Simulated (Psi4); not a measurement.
**CsNa (NaCs) at MP2/def2-TZVP (density fitting, core potential, density fitting for correlation, sweep point 3)**

What is the energy change on altering one bond length of CsNa (NaCs) at MP2/def2-TZVP (density fitting, core potential, density fitting for correlation, sweep point 3)? 

The calculation is run with Psi4 1.11.

### Step 1. The molecule

The species is CsNa (2 atoms), meant as a singlet with charge 0. SMILES: `[Na][Cs]`. The coordinates come from a PBE0-D4/def2-TZVP relaxation.

Bond lengths: Na1–Cs2 3.905 Å.

### Step 2. A single-point energy at MP2/def2-TZVP (density fitting, core potential, density fitting for correlation, sweep point 3)

csna.dat

```
memory 1600 mb

molecule molecule1 {
  Na     0.000000     0.000000    -0.259290
  Cs     0.000000     0.000000     3.645610
  units angstrom
  symmetry c1
}

set basis def2-TZVP
set puream true
set scf_type df
set num_frozen_docc 1

energy_value, wavefunction = energy("mp2", return_wfn=True)
print_variables()
```

Command:

```bash
$ psi4 -i csna.dat -o csna.out -n 1
```

csna.out:

```text
[...]
    !!!  WARNING: ECP capability is in beta. Please check occupations closely.  !!!
[...]
  Running in c1 symmetry.
[...]
  Nuclear repulsion =   13.416103832705067
[...]
  Multiplicity = 1
[...]
  Nalpha       = 10
  Nbeta        = 10
[...]
    Number of basis functions: 61
[...]
   @DF-RHF iter   1:  -181.64577936871504   -4.98729e-01   2.29830e-03 DIIS/ADIIS
[...]
   @DF-RHF iter  10:  -181.70368484339375   -8.86473e-11   9.73544e-09 DIIS
[...]
    Orbital Energies [Eh]
    ---------------------
    Doubly Occupied:
       1A    -40.439594     2A     -2.760708     3A     -1.481378
       4A     -1.480982     5A     -1.480982     6A     -1.319478
       7A     -0.682920     8A     -0.682920     9A     -0.681167
      10A     -0.135498
[...]
  @DF-RHF Final Energy:  -181.70368484339375
   => Energetics <=
    Nuclear Repulsion Energy =             13.4161038327050672
    One-Electron Energy =                -287.9483221094897658
    Two-Electron Energy =                  92.8285334333909589
    Total Energy =                       -181.7036848433937450
[...]
 Multipole Moments:
 ------------------------------------------------------------------------------------
     Multipole            Electronic (a.u.)      Nuclear  (a.u.)        Total (a.u.)
 ------------------------------------------------------------------------------------
 L = 1.  Multiply by 2.5417464519 to convert [e a0] to [Debye]
 Dipole X            :          0.0000000            0.0000000            0.0000000
 Dipole Y            :         -0.0000000            0.0000000           -0.0000000
 Dipole Z            :         61.7696565          -59.4070132            2.3626434
 Magnitude           :                                                    2.3626434
[...]
```

It took 3.3 s on 1 thread of Intel Xeon at 2.70GHz, shared host; peak memory 0.2 GiB.

### Step 3. The distorted shape

calc.in

```
memory 1600 MB

molecule mol {
  Na     0.000000     0.000000    -1.040290
  Cs     0.000000     0.000000     3.645610
  units angstrom
  symmetry c1
}

set basis def2-TZVP
set puream true
set scf_type df
set num_frozen_docc 1

result, w = energy('mp2', return_wfn=True)
```

Command:

```bash
$ psi4 -n 1 calc.in calc.out
```

calc.out:

```text
[...]
    !!!  WARNING: ECP capability is in beta. Please check occupations closely.  !!!
[...]
  Running in c1 symmetry.
[...]
  Nuclear repulsion =   11.180038809263962
[...]
  Multiplicity = 1
[...]
  Nalpha       = 10
  Nbeta        = 10
[...]
    Number of basis functions: 61
[...]
   @DF-RHF iter   1:  -181.62603371340526   -5.10765e-01   2.34273e-03 ADIIS/DIIS
[...]
   @DF-RHF iter  10:  -181.70144990237404   -4.53326e-11   6.69848e-09 DIIS
[...]
    Orbital Energies [Eh]
    ---------------------
    Doubly Occupied:
       1A    -40.444559     2A     -2.764849     3A     -1.485709
       4A     -1.485709     5A     -1.485574     6A     -1.326866
       7A     -0.690483     8A     -0.690483     9A     -0.687502
      10A     -0.127468
[...]
  @DF-RHF Final Energy:  -181.70144990237404
   => Energetics <=
    Nuclear Repulsion Energy =             11.1800388092639622
    One-Electron Energy =                -283.3845717364523011
    Two-Electron Energy =                  90.5030830248142735
    Total Energy =                       -181.7014499023740655
[...]
 Multipole Moments:
 ------------------------------------------------------------------------------------
     Multipole            Electronic (a.u.)      Nuclear  (a.u.)        Total (a.u.)
 ------------------------------------------------------------------------------------
 L = 1.  Multiply by 2.5417464519 to convert [e a0] to [Debye]
 Dipole X            :          0.0000000            0.0000000            0.0000000
 Dipole Y            :         -0.0000000            0.0000000           -0.0000000
 Dipole Z            :         74.0638975          -71.2887201            2.7751774
 Magnitude           :                                                    2.7751774
[...]
```

Run time: 2.9 s. Hardware: 1 thread of Intel Xeon at 2.70GHz, shared host; peak memory 0.2 GiB.

### Step 4. Results

At MP2/def2-TZVP (density fitting, core potential, density fitting for correlation, sweep point 3), 1 core orbital frozen:

| quantity | value |
| --- | --- |
| first shape: total energy | -181.98908 Eh |
| first shape: HOMO energy (Hartree–Fock orbitals) | -3.69 eV |
| first shape: LUMO energy (Hartree–Fock orbitals) | -0.05 eV |
| first shape: HOMO–LUMO gap (Hartree–Fock orbitals) | 3.64 eV |
| first shape: correlation energy (1 core orbital frozen) | -285.4 mEh |
| distorted shape: total energy | -181.98283 Eh |
| distorted shape: HOMO energy (Hartree–Fock orbitals) | -3.47 eV |
| distorted shape: LUMO energy (Hartree–Fock orbitals) | -0.20 eV |
| distorted shape: HOMO–LUMO gap (Hartree–Fock orbitals) | 3.27 eV |
| distorted shape: correlation energy (1 core orbital frozen) | -281.4 mEh |
| energy change with the Na1–Cs2 bond stretched from 3.905 to 4.686 Å | 0.170 eV |

In words: With the Na1–Cs2 bond stretched from 3.905 to 4.686 Å the energy rises by 0.17 eV (16.4 kJ/mol). The first shape isn't relaxed at this level, so the change isn't measured from a minimum.
